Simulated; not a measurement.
# CH2FNOSn: vertical energies of changing the electron count, by script

What does it cost to change the electron count of CH2FNOSn? Wanted for CH2FNOSn: vertical energies of changing the electron count. SMILES: O=C=[N][SnH2][F].

Program: the Python package of the program. Level of theory: r2SCAN0/def2-SVPD. These are calculated values, not measurements.

### 1 The structure

Bond lengths: O1–C2 1.269 Å, C2–N3 1.269 Å, N3–Sn4 2.090 Å, Sn4–F5 1.988 Å, Sn4–H6 1.775 Å, Sn4–H7 1.702 Å. Angles: O1–C2–N3 178.6°, C2–N3–Sn4 119.2°, N3–Sn4–F5 106.0°, N3–Sn4–H6 108.0°, N3–Sn4–H7 112.0°, F5–Sn4–H6 107.5°, F5–Sn4–H7 111.1°, H6–Sn4–H7 111.9°.

No structure file is read: the coordinates are typed or built in the script.

### 2 Script

The input, run_ip.py:

```python
'''Vertical ionisation energy and electron affinity of CH2FNOSn.'''

import dft as az

BASIS_SET = 'def2-SVPD'
FUNCTIONAL = 'r2scan0'


def energy(molecule, charge=0, unpaired=0):
    calc = (
        molecule.calculation()
        .basis(gaussian=BASIS_SET)
        .functional(FUNCTIONAL)
    )
    if charge:
        calc = calc.charge(charge)
    if unpaired:
        calc = calc.spin('collinear', total=unpaired)
    return calc.run().report['free_energy_ev']

ch2fnosn = (
    az.Crystal.molecule()
    .atom('O', [0.1594, -2.7775, -1.1132])
    .atom('C', [-0.1325, -1.8925, -0.2522])
    .atom('N', [-0.4073, -1.0231, 0.6309])
    .atom('Sn', [0.0993, 0.975, 0.2869])
    .atom('F', [-1.0023, 1.5603, -1.2604])
    .atom('H', [-0.4151, 1.9234, 1.6969])
    .atom('H', [1.7598, 1.1663, -0.0345])
)

# total-energy differences at one geometry
parent = energy(ch2fnosn, 0, 0)
cation = energy(ch2fnosn, 1, 1)
print(f'E(N)   = {parent:.5f} eV')
print(f'E(N-1) = {cation:.5f} eV  (1 unpaired)')
print(f'vertical ionisation energy {cation - parent:.3f} eV')
anion = energy(ch2fnosn, -1, 1)
print(f'E(N+1) = {anion:.5f} eV  (1 unpaired)')
print(f'vertical electron affinity {parent - anion:.3f} eV' + ('' if anion < parent else ' (unbound in this basis)'))
print(f'fundamental gap IP - EA = {cation + anion - 2 * parent:.3f} eV')
```

### 3 The input behind the calls

The package turns the script's settings into the engine's input (first run):

```yaml
crystal:
  periodic: [false, false, false]
  atoms:
    - { symbol: O, position_ang: [0.1594, -2.7775, -1.1132] }
    - { symbol: C, position_ang: [-0.1325, -1.8925, -0.2522] }
    - { symbol: "N", position_ang: [-0.4073, -1.0231, 0.6309] }
    - { symbol: Sn, position_ang: [0.0993, 0.975, 0.2869] }
    - { symbol: F, position_ang: [-1.0023, 1.5603, -1.2604] }
    - { symbol: H, position_ang: [-0.4151, 1.9234, 1.6969] }
    - { symbol: H, position_ang: [1.7598, 1.1663, -0.0345] }
basis:
  gaussian:
    orbitals: def2-SVPD
hamiltonian:
  xc: r2scan0
```

### 4 Launch

On the command line:

```console
> python run_ip.py
```

What it wrote:

```text
E(N)   = -13146.24197 eV
E(N-1) = -13135.17069 eV  (1 unpaired)
vertical ionisation energy 11.071 eV
E(N+1) = -13146.60619 eV  (1 unpaired)
vertical electron affinity 0.364 eV
fundamental gap IP - EA = 10.707 eV
```

It took 1.8 min on 1 thread of Arm Neoverse V2, shared host; peak memory 0.7 GiB.

### 5 What changed from run to run

The engine's inputs for the other runs:

Run 2, against run 1:

```diff
@@ -15,0 +16,4 @@
+magnetization:
+  spin_polarized: true
+  initial_magnetization: 1.0
+total_charge: 1.0
```

Run 3, against run 1:

```diff
@@ -15,0 +16,4 @@
+magnetization:
+  spin_polarized: true
+  initial_magnetization: 1.0
+total_charge: -1.0
```

### 6 The runs side by side

The 3 runs, in the order started:

```
run               system  unpaired or total moment  energy (eV)  <S²>  SCF cycles  CPU time (s)
  1             CH2FNOSn                   not set  -13146.2420  0.00          18           9.2
  2  CH2FNOSn, charge +1                         1  -13135.1707  0.82          54            63
  3  CH2FNOSn, charge -1                         1  -13146.6062  0.76          35            31
```

Totals carry meaning only in balanced differences at one level of theory.

### 7 What came out

```
                  quantity      value
vertical ionisation energy  11.071 eV
vertical electron affinity   0.364 eV
             runs compared          3
```

The ionisation energy is a difference of two total energies at the neutral geometry. The anion lies below the neutral molecule at this geometry. At this unrelaxed geometry removing an electron costs 11.07 eV and adding one releases 0.36 eV. The geometry is a force-field or estimated start, not a minimum of this method, and the basis set is short of its limit. All parts are taken at fixed geometry, without zero-point energy. At an unrelaxed start these energies can be a whole eV from those at the minimum, and a small affinity can change sign. def2 sets replace the cores of elements past krypton by effective core potentials.
